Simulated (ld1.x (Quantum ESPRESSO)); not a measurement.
**An ultrasoft potential for arsenic, from input to tests**

Aim: build the potential from the settings below, then test how well it stands in for the atom: other configurations, scattering, ghost states and the plane-wave cutoff that it needs.

Method: ld1.x (Quantum ESPRESSO) 7.5, PBE, scalar-relativistic.

### 1 The atom and the settings

Typed settings, in words:

* element: arsenic (As, Z = 33)
* type: ultrasoft
* frozen core: [Ne]
* valence charge: 23
* reference configuration: 3s2 3p6 3d10 4s2 4p3
* partial waves: 3s (bound): rcut 0.90, rcutus 0.95 bohr; 4s (bound): rcut 0.90, rcutus 0.95 bohr; 3p (bound): rcut 0.85, rcutus 0.90 bohr; 4p (bound): rcut 0.85, rcutus 0.90 bohr; 3d (bound): rcut 0.90, rcutus 1.00 bohr; 3d channel at -1.75 Ry: rcut 0.90, rcutus 1.00 bohr
* local potential: all-electron potential smoothed inside 0.90 bohr (lloc = -2)
* core correction: not asked for
* augmentation charge: PSQ, inside the norm-conserving radii

The nodes and maxima of the atom's own shells, from an earlier all-electron run, set the scale for the radii.

All-electron outer shells of the reference configuration (PBE, scalar-relativistic, ld1.x):

```csv
shell,level (eV),outermost node (bohr),outermost maximum (bohr)
2s,-1486.76,0.06,0.17
2p,-1303.65,–,0.14
3s,-190.31,0.25,0.52
3p,-133.68,0.22,0.52
3d,-40.65,–,0.47
4s,-14.49,0.73,1.61
4p,-5.19,0.78,2.00
```

### 2 Generation

Input file As.in:

```
 &input
   title='As', zed=33., rel=1, dft='PBE', iswitch=3,
   config='[Ar] 3d10 4s2 4p3',
   nld=3, rlderiv=1.10, eminld=-16.0, emaxld=5.0, deld=0.04
 /
 &inputp
   pseudotype=3, tm=.true., lloc=-2, rcloc=0.90,
   nlcc=.false.,
   which_augfun='PSQ', rmatch_augfun_nc=.true.,
   file_pseudopw='As.UPF', file_wfcaegen='ae.wfc', file_wfcncgen='nc.wfc', file_beta='beta', file_chi='chi', file_wfcusgen='us.wfc'
 /
6
3S  1  0   2.00   0.00  0.90  0.95  0.0
4S  2  0   2.00   0.00  0.90  0.95  0.0
3P  2  1   6.00   0.00  0.85  0.90  0.0
4P  3  1   3.00   0.00  0.85  0.90  0.0
3D  3  2  10.00   0.00  0.90  1.00  0.0
3D  3  2   0.00  -1.75  0.90  1.00  0.0
 &test
   configts(1)='3s2 3p6 3d10 4s2 4p3'
 /
```

Started as:

```bash
ld1.x < As.in > As.out
```

The output, As.out (without the banner and most projector matrices):

```text
     Program LD1 v.7.5
     --------------------------- All-electron run ----------------------------

     As
     scalar relativistic calculation

     atomic number is 33.00
     dft =PBE   lsd =0 sic =0 latt =0  beta=0.20 tr2=1.0E-14
     Exchange-correlation= PBE
                           (   1   4   3   4   0   0   0)
     mesh =1209 r(mesh) =  99.83237 a.u. xmin = -7.00 dx = 0.01250
     1 Ry =  13.60569312 eV, c = 137.03599908

     n l     nl                  e(Ry)          e(Ha)          e(eV)
     1 0     1S 1( 2.00)      -861.3695      -430.6848    -11719.5295
     2 0     2S 1( 2.00)      -109.2749       -54.6374     -1486.7602
     2 1     2P 1( 6.00)       -95.8167       -47.9084     -1303.6530
     3 0     3S 1( 2.00)       -13.9872        -6.9936      -190.3057
     3 1     3P 1( 6.00)        -9.8251        -4.9126      -133.6776
     3 2     3D 1(10.00)        -2.9874        -1.4937       -40.6457
     4 0     4S 1( 2.00)        -1.0653        -0.5326       -14.4939
     4 1     4P 1( 3.00)        -0.3818        -0.1909        -5.1949

     final scf error:  5.2E-15 reached in  40 iterations

     Etot =   -4521.616832 Ry,   -2260.808416 Ha,  -61519.731037 eV

     Ekin =    4608.673546 Ry,    2304.336773 Ha,   62704.197967 eV
     Encl =  -10898.739009 Ry,   -5449.369505 Ha, -148284.898385 eV
     Eh   =    1935.664236 Ry,     967.832118 Ha,   26336.053587 eV
     Exc  =    -167.215605 Ry,     -83.607802 Ha,   -2275.084206 eV

     normalization and overlap integrals

     s(1S/1S) =  1.000000  <r> =   0.0455  <r2> =    0.0028  r(max) =   0.0296
     s(2S/2S) =  1.000000  <r> =   0.2028  <r2> =    0.0485  r(max) =   0.1701
     s(2P/2P) =  1.000000  <r> =   0.1772  <r2> =    0.0385  r(max) =   0.1358
     s(3S/3S) =  1.000000  <r> =   0.5983  <r2> =    0.4125  r(max) =   0.5239
     s(3P/3P) =  1.000000  <r> =   0.6172  <r2> =    0.4477  r(max) =   0.5239
     s(3D/3D) =  1.000000  <r> =   0.6783  <r2> =    0.5823  r(max) =   0.4740
     s(4S/4S) =  1.000000  <r> =   1.9394  <r2> =    4.3371  r(max) =   1.6136
     s(4P/4P) =  1.000000  <r> =   2.5548  <r2> =    7.7624  r(max) =   1.9957

     ------------------------ End of All-electron run ------------------------

     --------------------- Generating US pseudopotential ---------------------

      Generating local potential from pseudized AE potential:
      Matching radius rcloc =   0.9000
      Enforcing V''(0)=0 (lloc=-2)

      Local pseudo, rcloc= 0.908 Estimated cut-off energy=    37.98 Ry
      Wfc-us  3S rcutus= 0.955  Estimated cut-off energy=    59.06 Ry
      Wfc-us  4S rcutus= 0.955  Estimated cut-off energy=   119.94 Ry
      Wfc-us  3P rcutus= 0.908  Estimated cut-off energy=   100.62 Ry
      Wfc-us  4P rcutus= 0.908  Estimated cut-off energy=   181.28 Ry
      Wfc-us  3D rcutus= 1.003  Estimated cut-off energy=   116.47 Ry
      Wfc-us  3D rcutus= 1.003  Estimated cut-off energy=   129.64 Ry

     Q pseudized with Bessel functions
     Expected ecutrho=     555.7342 due to l1=  2   l2=  2

     ------------------- End of pseudopotential generation -------------------

     [... the all-electron block is printed once more ...]


     Computing logarithmic derivative in   1.10215
     Computing logarithmic derivative in   1.10215
     Computing the partial wave expansion
     R is outside the sphere for l=    0 j= 0.00
     R is outside the sphere for l=    0 j= 0.00
     R is outside the sphere for l=    1 j= 0.00
     R is outside the sphere for l=    1 j= 0.00
     R is outside the sphere for l=    2 j= 0.00
     R is outside the sphere for l=    2 j= 0.00

     ---------------------- Testing the pseudopotential ----------------------

     As
     scalar relativistic calculation

     atomic number is 33.00   valence charge is 23.00
     dft =PBE   lsd =0 sic =0 latt =0  beta=0.20 tr2=1.0E-14
     mesh =1209 r(mesh) =  99.83237 xmin = -7.00 dx = 0.01250

     n l     nl             e AE (Ry)        e PS (Ry)    De AE-PS (Ry)
     1 0     3S   1( 2.00)      -13.98721      -13.98676       -0.00045
     2 1     3P   1( 6.00)       -9.82512       -9.82472       -0.00040
     3 2     3D   1(10.00)       -2.98741       -2.98702       -0.00039
     2 0     4S   1( 2.00)       -1.06528       -1.06520       -0.00008
     3 1     4P   1( 3.00)       -0.38182       -0.38176       -0.00006

     eps = 5.0E-15  iter = 11

     Etot =   -4521.616832 Ry,   -2260.808416 Ha,  -61519.731037 eV
     Etotps =  -697.228719 Ry,    -348.614359 Ha,   -9486.279987 eV

     Ekin =     211.278498 Ry,     105.639249 Ha,    2874.590409 eV
     Encl =   -1431.144523 Ry,    -715.572262 Ha,  -19471.713197 eV
     Ehrt =     594.485220 Ry,     297.242610 Ha,    8088.383469 eV
     Ecxc =     -56.265474 Ry,     -28.132737 Ha,    -765.530775 eV
     Epseu=     -15.582440 Ry,      -7.791220 Ha,    -212.009894 eV

     ---------------------- End of pseudopotential test ----------------------
```

Run time: 2.7 s. Hardware: 1 thread of Neoverse-V1, shared host. (Generation and the later configuration tests together.)

All-electron and pseudo partial waves u(r) = r·R(r), from the program's wave files:

| r (bohr) | 4s AE | 4s PS | 4p AE | 4p PS |
| --- | --- | --- | --- | --- |
| 0.050 | -0.0441 | -0.1696 | 0.1042 | -0.0150 |
| 0.100 | 0.1808 | -0.3281 | 0.1694 | -0.0577 |
| 0.150 | 0.2263 | -0.4651 | 0.1312 | -0.1212 |
| 0.200 | 0.1257 | -0.5726 | 0.0354 | -0.1956 |
| 0.250 | -0.0312 | -0.6451 | -0.0727 | -0.2695 |
| 0.300 | -0.1815 | -0.6801 | -0.1661 | -0.3321 |
| 0.350 | -0.2938 | -0.6783 | -0.2328 | -0.3747 |
| 0.400 | -0.3582 | -0.6430 | -0.2702 | -0.3925 |
| 0.450 | -0.3765 | -0.5797 | -0.2808 | -0.3841 |
| 0.500 | -0.3562 | -0.4949 | -0.2689 | -0.3522 |
| 0.550 | -0.3065 | -0.3958 | -0.2398 | -0.3020 |
| 0.600 | -0.2360 | -0.2891 | -0.1979 | -0.2397 |
| 0.650 | -0.1522 | -0.1804 | -0.1474 | -0.1719 |
| 0.700 | -0.0614 | -0.0737 | -0.0916 | -0.1033 |
| 0.750 | 0.0320 | 0.0281 | -0.0329 | -0.0370 |
| 0.800 | 0.1244 | 0.1240 | 0.0267 | 0.0259 |
| 0.850 | 0.2134 | 0.2137 | 0.0858 | 0.0858 |
| 0.900 | 0.2971 | 0.2972 | 0.1432 | 0.1432 |
| 0.950 | 0.3746 | 0.3746 | 0.1982 | 0.1982 |
| 1.000 | 0.4452 | 0.4452 | 0.2504 | 0.2504 |
| 1.050 | 0.5086 | 0.5086 | 0.2993 | 0.2993 |
| 1.100 | 0.5648 | 0.5648 | 0.3448 | 0.3448 |
| 1.150 | 0.6140 | 0.6140 | 0.3869 | 0.3869 |
| 1.200 | 0.6562 | 0.6562 | 0.4254 | 0.4254 |
| 1.250 | 0.6921 | 0.6921 | 0.4605 | 0.4605 |
| 1.300 | 0.7220 | 0.7220 | 0.4924 | 0.4924 |

(Part 1 of 2 ends here.)
